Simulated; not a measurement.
# Alloy of ZnO and MgO (78 of 96 Zn sites exchanged), 192 atoms, part 2 of 2

PAW. The steps go on from the part before.

## (3) HSE06 single point

Input file in.yaml:

```yaml
crystal:
  lattice:
    - [13.119316, 0.000000, 0.000000]
    - [0.000000, 17.058509, 0.000000]
    - [0.000000, 0.000000, 10.172438]
  atoms:
    - { symbol: Mg, position: [0.124362, 0.055546, 0.246835] }
    - { symbol: Mg, position: [0.126303, 0.056223, 0.746492] }
    - { symbol: Mg, position: [0.000220, 0.222624, 0.744110] }
    - { symbol: Mg, position: [0.376075, 0.055010, 0.246544] }
    - { symbol: Mg, position: [0.374155, 0.055771, 0.746054] }
    - { symbol: Mg, position: [0.249402, 0.221780, 0.244971] }
    - { symbol: Mg, position: [0.251585, 0.221823, 0.746810] }
    - { symbol: Mg, position: [0.124290, 0.389093, 0.247421] }
    - { symbol: Mg, position: [0.124948, 0.388183, 0.746388] }
    - { symbol: Mg, position: [0.999293, 0.555969, 0.246350] }
    - { symbol: Mg, position: [0.000539, 0.556264, 0.746364] }
    - { symbol: Mg, position: [0.625409, 0.055402, 0.243149] }
    - { symbol: Mg, position: [0.500246, 0.221578, 0.245360] }
    - { symbol: Mg, position: [0.500912, 0.223698, 0.746210] }
    - { symbol: Mg, position: [0.375114, 0.389278, 0.246696] }
    - { symbol: Mg, position: [0.374847, 0.388385, 0.746131] }
    - { symbol: Mg, position: [0.250660, 0.555360, 0.245993] }
    - { symbol: Mg, position: [0.248947, 0.555739, 0.746876] }
    - { symbol: Mg, position: [0.125832, 0.723315, 0.246512] }
    - { symbol: Mg, position: [0.124731, 0.720802, 0.746826] }
    - { symbol: Mg, position: [0.999314, 0.888752, 0.745022] }
    - { symbol: Mg, position: [0.875288, 0.055675, 0.246976] }
    - { symbol: Mg, position: [0.873898, 0.055669, 0.746767] }
    - { symbol: Mg, position: [0.751253, 0.221990, 0.245647] }
    - { symbol: Mg, position: [0.747674, 0.222267, 0.746719] }
    - { symbol: Mg, position: [0.625072, 0.389362, 0.245859] }
    - { symbol: Mg, position: [0.627460, 0.389265, 0.746854] }
    - { symbol: Mg, position: [0.500450, 0.555703, 0.244700] }
    - { symbol: Mg, position: [0.375074, 0.721905, 0.244993] }
    - { symbol: Mg, position: [0.249893, 0.888394, 0.244667] }
    - { symbol: Mg, position: [0.876510, 0.388869, 0.244458] }
    - { symbol: Mg, position: [0.750238, 0.556571, 0.244044] }
    - { symbol: Mg, position: [0.624604, 0.722109, 0.244933] }
    - { symbol: Mg, position: [0.499943, 0.887761, 0.246003] }
    - { symbol: Mg, position: [0.500487, 0.889570, 0.747104] }
    - { symbol: Mg, position: [0.875052, 0.723363, 0.245102] }
    - { symbol: Mg, position: [0.749141, 0.890221, 0.744252] }
    - { symbol: Mg, position: [0.999934, 0.110643, 0.496641] }
    - { symbol: Mg, position: [0.000156, 0.113056, 0.996733] }
    - { symbol: Mg, position: [0.250478, 0.111206, 0.494582] }
    - { symbol: Mg, position: [0.125989, 0.277905, 0.495887] }
    - { symbol: Mg, position: [0.123894, 0.277275, 0.996945] }
    - { symbol: Mg, position: [0.999113, 0.444465, 0.496775] }
    - { symbol: Mg, position: [0.000951, 0.445225, 0.995785] }
    - { symbol: Mg, position: [0.501175, 0.110838, 0.496747] }
    - { symbol: Mg, position: [0.499954, 0.111823, 0.995760] }
    - { symbol: Mg, position: [0.375444, 0.277726, 0.494621] }
    - { symbol: Mg, position: [0.250240, 0.444728, 0.496772] }
    - { symbol: Mg, position: [0.248845, 0.443712, 0.997159] }
    - { symbol: Mg, position: [0.125264, 0.611154, 0.494045] }
    - { symbol: Mg, position: [0.999278, 0.776827, 0.496115] }
    - { symbol: Mg, position: [0.000073, 0.778936, 0.995835] }
    - { symbol: Mg, position: [0.749017, 0.111034, 0.494701] }
    - { symbol: Mg, position: [0.625117, 0.278364, 0.494244] }
    - { symbol: Mg, position: [0.500568, 0.445465, 0.496641] }
    - { symbol: Mg, position: [0.500378, 0.443067, 0.996692] }
    - { symbol: Mg, position: [0.376208, 0.611544, 0.496382] }
    - { symbol: Mg, position: [0.374417, 0.610967, 0.995387] }
    - { symbol: Mg, position: [0.251284, 0.778012, 0.497047] }
    - { symbol: Mg, position: [0.250201, 0.777267, 0.994808] }
    - { symbol: Mg, position: [0.126699, 0.943969, 0.496331] }
    - { symbol: Mg, position: [0.123694, 0.944540, 0.995672] }
    - { symbol: Mg, position: [0.874148, 0.278946, 0.496290] }
    - { symbol: Mg, position: [0.875357, 0.277119, 0.995549] }
    - { symbol: Mg, position: [0.751294, 0.445425, 0.493505] }
    - { symbol: Mg, position: [0.625203, 0.610844, 0.496843] }
    - { symbol: Mg, position: [0.624831, 0.610210, 0.993832] }
    - { symbol: Mg, position: [0.500509, 0.776789, 0.496386] }
    - { symbol: Mg, position: [0.500701, 0.778025, 0.995297] }
    - { symbol: Mg, position: [0.374483, 0.943699, 0.496060] }
    - { symbol: Mg, position: [0.375089, 0.945112, 0.996658] }
    - { symbol: Mg, position: [0.873936, 0.611818, 0.496207] }
    - { symbol: Mg, position: [0.876167, 0.611685, 0.995492] }
    - { symbol: Mg, position: [0.749592, 0.776431, 0.496085] }
    - { symbol: Mg, position: [0.749166, 0.779105, 0.995016] }
    - { symbol: Mg, position: [0.624181, 0.945270, 0.493276] }
    - { symbol: Mg, position: [0.875013, 0.944696, 0.494967] }
    - { symbol: Mg, position: [0.874141, 0.944169, 0.997683] }
    - { symbol: Zn, position: [0.999831, 0.222336, 0.249542] }
    - { symbol: Zn, position: [0.625563, 0.055353, 0.746562] }
    - { symbol: Zn, position: [0.000717, 0.888523, 0.249302] }
    - { symbol: Zn, position: [0.499675, 0.554756, 0.748951] }
    - { symbol: Zn, position: [0.376382, 0.722241, 0.748477] }
    - { symbol: Zn, position: [0.250281, 0.889100, 0.748801] }
    - { symbol: Zn, position: [0.875163, 0.389242, 0.747703] }
    - { symbol: Zn, position: [0.751285, 0.554798, 0.748459] }
    - { symbol: Zn, position: [0.625419, 0.721552, 0.748927] }
    - { symbol: Zn, position: [0.874423, 0.722798, 0.748851] }
    - { symbol: Zn, position: [0.750644, 0.887774, 0.249399] }
    - { symbol: Zn, position: [0.250443, 0.110484, 0.998788] }
    - { symbol: Zn, position: [0.375173, 0.278192, 0.998980] }
    - { symbol: Zn, position: [0.125210, 0.611446, 0.999343] }
    - { symbol: Zn, position: [0.751041, 0.110426, 0.997900] }
    - { symbol: Zn, position: [0.625580, 0.277683, 0.999760] }
    - { symbol: Zn, position: [0.750807, 0.443950, 0.998999] }
    - { symbol: Zn, position: [0.626235, 0.943310, 0.997687] }
    - { symbol: O, position: [0.999961, 0.111406, 0.192210] }
    - { symbol: O, position: [0.999797, 0.110847, 0.692429] }
    - { symbol: O, position: [0.250289, 0.110367, 0.195249] }
    - { symbol: O, position: [0.250435, 0.111492, 0.689459] }
    - { symbol: O, position: [0.124629, 0.277996, 0.192371] }
    - { symbol: O, position: [0.126292, 0.277430, 0.691712] }
    - { symbol: O, position: [0.000630, 0.445233, 0.191014] }
    - { symbol: O, position: [0.000364, 0.444889, 0.692622] }
    - { symbol: O, position: [0.500160, 0.110900, 0.190381] }
    - { symbol: O, position: [0.499907, 0.111822, 0.693153] }
    - { symbol: O, position: [0.374947, 0.277852, 0.195104] }
    - { symbol: O, position: [0.375477, 0.277788, 0.689769] }
    - { symbol: O, position: [0.249648, 0.444134, 0.192468] }
    - { symbol: O, position: [0.249888, 0.444578, 0.692714] }
    - { symbol: O, position: [0.125109, 0.611617, 0.196001] }
    - { symbol: O, position: [0.125098, 0.610880, 0.688907] }
    - { symbol: O, position: [0.000634, 0.778140, 0.191316] }
    - { symbol: O, position: [0.000204, 0.777310, 0.691975] }
    - { symbol: O, position: [0.750700, 0.111067, 0.193834] }
    - { symbol: O, position: [0.749698, 0.111585, 0.689864] }
    - { symbol: O, position: [0.625629, 0.277840, 0.195400] }
    - { symbol: O, position: [0.625030, 0.278904, 0.689338] }
    - { symbol: O, position: [0.500045, 0.444299, 0.191545] }
    - { symbol: O, position: [0.500884, 0.443888, 0.692847] }
    - { symbol: O, position: [0.375045, 0.610870, 0.190711] }
    - { symbol: O, position: [0.375035, 0.611023, 0.692618] }
    - { symbol: O, position: [0.250456, 0.777640, 0.190162] }
    - { symbol: O, position: [0.250165, 0.777500, 0.693268] }
    - { symbol: O, position: [0.124719, 0.944746, 0.191372] }
    - { symbol: O, position: [0.125215, 0.944627, 0.692370] }
    - { symbol: O, position: [0.875559, 0.277792, 0.190753] }
    - { symbol: O, position: [0.873720, 0.277801, 0.692369] }
    - { symbol: O, position: [0.750659, 0.444652, 0.194908] }
    - { symbol: O, position: [0.751290, 0.444946, 0.688905] }
    - { symbol: O, position: [0.625098, 0.611269, 0.189250] }
    - { symbol: O, position: [0.625286, 0.610409, 0.693210] }
    - { symbol: O, position: [0.499861, 0.777453, 0.190464] }
    - { symbol: O, position: [0.500974, 0.778075, 0.692431] }
    - { symbol: O, position: [0.375447, 0.944257, 0.191764] }
    - { symbol: O, position: [0.375178, 0.944473, 0.692127] }
    - { symbol: O, position: [0.875408, 0.612144, 0.190599] }
    - { symbol: O, position: [0.875032, 0.611748, 0.692325] }
    - { symbol: O, position: [0.749618, 0.777862, 0.190424] }
    - { symbol: O, position: [0.749445, 0.778126, 0.691989] }
    - { symbol: O, position: [0.625530, 0.943645, 0.194149] }
    - { symbol: O, position: [0.624121, 0.944959, 0.688326] }
    - { symbol: O, position: [0.875284, 0.944296, 0.193294] }
    - { symbol: O, position: [0.874782, 0.944924, 0.690698] }
    - { symbol: O, position: [0.125047, 0.055161, 0.442155] }
    - { symbol: O, position: [0.124566, 0.055983, 0.942422] }
    - { symbol: O, position: [0.999771, 0.222413, 0.446271] }
    - { symbol: O, position: [0.999859, 0.222704, 0.938676] }
    - { symbol: O, position: [0.375906, 0.055081, 0.442413] }
    - { symbol: O, position: [0.375437, 0.055795, 0.941360] }
    - { symbol: O, position: [0.250237, 0.222256, 0.440289] }
    - { symbol: O, position: [0.250108, 0.222012, 0.943204] }
    - { symbol: O, position: [0.124824, 0.389220, 0.442921] }
    - { symbol: O, position: [0.124626, 0.388151, 0.941914] }
    - { symbol: O, position: [0.999150, 0.555692, 0.442335] }
    - { symbol: O, position: [0.000647, 0.556005, 0.941405] }
    - { symbol: O, position: [0.624839, 0.055701, 0.437789] }
    - { symbol: O, position: [0.625269, 0.055113, 0.943887] }
    - { symbol: O, position: [0.500407, 0.221778, 0.441041] }
    - { symbol: O, position: [0.500396, 0.222976, 0.942068] }
    - { symbol: O, position: [0.375522, 0.389329, 0.442473] }
    - { symbol: O, position: [0.374564, 0.388908, 0.941865] }
    - { symbol: O, position: [0.251010, 0.555652, 0.441882] }
    - { symbol: O, position: [0.249548, 0.554991, 0.942378] }
    - { symbol: O, position: [0.125607, 0.722738, 0.442266] }
    - { symbol: O, position: [0.124614, 0.722308, 0.941968] }
    - { symbol: O, position: [0.000577, 0.888563, 0.445843] }
    - { symbol: O, position: [0.999067, 0.889418, 0.939629] }
    - { symbol: O, position: [0.874810, 0.055672, 0.441748] }
    - { symbol: O, position: [0.876158, 0.055362, 0.942763] }
    - { symbol: O, position: [0.750291, 0.222366, 0.441089] }
    - { symbol: O, position: [0.749769, 0.221680, 0.942249] }
    - { symbol: O, position: [0.625397, 0.389732, 0.441505] }
    - { symbol: O, position: [0.626103, 0.388499, 0.942235] }
    - { symbol: O, position: [0.500480, 0.555914, 0.439951] }
    - { symbol: O, position: [0.499339, 0.554382, 0.944713] }
    - { symbol: O, position: [0.375361, 0.722142, 0.440195] }
    - { symbol: O, position: [0.375673, 0.722117, 0.944145] }
    - { symbol: O, position: [0.250372, 0.888390, 0.439430] }
    - { symbol: O, position: [0.249788, 0.888975, 0.945399] }
    - { symbol: O, position: [0.875479, 0.389048, 0.438935] }
    - { symbol: O, position: [0.875710, 0.388732, 0.944408] }
    - { symbol: O, position: [0.749978, 0.556318, 0.439172] }
    - { symbol: O, position: [0.751072, 0.555047, 0.944164] }
    - { symbol: O, position: [0.624971, 0.721457, 0.439962] }
    - { symbol: O, position: [0.625290, 0.721751, 0.944315] }
    - { symbol: O, position: [0.499665, 0.888058, 0.441803] }
    - { symbol: O, position: [0.499931, 0.889181, 0.942011] }
    - { symbol: O, position: [0.874696, 0.722241, 0.439545] }
    - { symbol: O, position: [0.874630, 0.723069, 0.945026] }
    - { symbol: O, position: [0.749765, 0.888197, 0.445655] }
    - { symbol: O, position: [0.750236, 0.889264, 0.938669] }
kpoints:
  mp_grid: { grid: [1, 1, 1] }
hamiltonian:
  xc: hse06
scf:
  occupations: { method: fermi_dirac, width: 0.01 }
output:
  forces: true
  eigenvalues: true
  populations: true
  eigenstates: { kpoints: [[0, 0, 0]], e_range: [-6.0, 6.0], localisation: true }
```

On the command line:

```bash
$ dft run in.yaml --threads 8 --pin off --max-ram 118750MiB --runs-dir r --events-out ev --progress --plain --backend cuda --devices 0,
```

Only the run's report was kept, not its log:

| item | value |
| --- | --- |
| plane waves | 44463 |
| k points | 1 |
| bands | 978 |
| electrons | 1572 |
| SCF iterations | 18 |
| outer exchange loops | 2 |
| free energy (eV) | -264505.7133 |
| E at zero smearing (eV) | -264505.7133 |
| Fermi energy (eV) | 6.506 |
| largest force (eV/Å) | 0.157 on atom 174 |

Wall time 3.3 min (1 × NVIDIA GB300 Max-Q with 8 threads of Arm Neoverse-V2, shared host); peak host memory 11 GiB.

At the Γ point alone the filled levels end at 4.274 eV and the empty ones begin at 8.738 eV, a spacing of 4.46 eV.

The states next to the gap (eigenstates.tsv), from the top filled level:

```
level (eV)  spin  filling  atoms sharing it  main element  its share  largest atom
     -0.20  both     2.00              46.6             O       0.82             –
     -0.20  both     2.00              39.4             O       0.81             –
     -0.14  both     2.00              60.3             O       0.84             –
     -0.11  both     2.00              38.9             O       0.80             –
     -0.09  both     2.00              40.5             O       0.81             –
     -0.05  both     2.00              19.2             O       0.78   O132 (0.12)
      0.00  both     2.00              51.5             O       0.84             –
      4.46  both     0.00             180.1             O       0.48             –
```

The largest force by HSE06 is 0.16 eV/Å, on O174: the geometry is not this level's minimum.

## (4) r²SCAN on the same atoms

Edit in.yaml of step 3 so:

```diff
@@ -201,3 +201,3 @@
 hamiltonian:
-  xc: hse06
+  xc: r2scan
 scf:
```

On the command line:

```bash
$ dft run in.yaml --threads 8 --pin off --max-ram 118750MiB --runs-dir r --events-out ev --progress --plain --backend cuda --devices 0,
```

The log of this run was not kept. Its report gave:

```
                   item              value
            plane waves              57757
               k points                  1
                  bands                978
              electrons               1572
         SCF iterations                 11
       free energy (eV)       -264961.2405
E at zero smearing (eV)       -264961.2405
      Fermi energy (eV)              6.842
   largest force (eV/Å)  0.101 on atom 143
```

Run time: 12 s. Hardware: 1 × NVIDIA GB300 Max-Q with 8 threads of Arm Neoverse-V2, shared host; peak host memory 5.7 GiB.

Spacing of the frontier levels at the Γ point alone: 3.36 eV (5.160 to 8.518 eV).

Frontier states and how far they spread:

| level (eV) | spin | filling | atoms sharing it | main element | its share | largest atom |
| --- | --- | --- | --- | --- | --- | --- |
| -0.19 | both | 2.00 | 46.4 | O | 0.73 | – |
| -0.16 | both | 2.00 | 21.8 | O | 0.73 | – |
| -0.14 | both | 2.00 | 56.2 | O | 0.78 | – |
| -0.08 | both | 2.00 | 29.8 | O | 0.76 | – |
| -0.05 | both | 2.00 | 32.9 | O | 0.72 | – |
| 0.00 | both | 2.00 | 43.7 | O | 0.75 | – |
| 0.00 | both | 2.00 | 32.3 | O | 0.73 | – |
| 3.36 | both | 0.00 | 175.9 | O | 0.48 | – |

The largest force by r²SCAN is 0.10 eV/Å, on O143: the geometry is not this level's minimum.

## (5) What came out

The summary covers parts 1 to 2. Changes of volume or cell count from the first structure of part 1.

```
             level           time   k points  top filled to lowest empty (eV)
PBEsol, relaxation     16 s (GPU)  (½, ½, ½)                             3.94
             HSE06  3.3 min (GPU)          Γ                             4.46
            r²SCAN     12 s (GPU)          Γ                             3.36
```

| quantity | value |
| --- | --- |
| relaxation | 6 recorded steps, 1.65 eV gained |
| largest shift | 0.09 Å (O180) |
| relaxed cell | a = 13.119 Å, b = 17.059 Å, c = 10.172 Å, α = 90.00°, β = 90.00°, γ = 90.00° |
| mean bonds | Mg–O 1.977, O–Zn 1.983 Å |

**In words.** Relaxation gains 1.65 eV, with shifts up to 0.09 Å (O180), while the volume changes by +0.1 %. Part of this undoes the random shake of the start. The mean lengths differ by only 0.01 Å, over all coordinations together. At the same k points, r²SCAN gives a spacing 1.11 eV smaller than the 4.46 eV of HSE06. The relaxation ran on other k points, so part of any difference from the later rows can come from the mesh. Exact exchange costs time: HSE06 ran about 16 times as long as r²SCAN on the same kind of device. With one k point the spacing samples only the states that fold onto it, so it can exceed the gap over the zone.
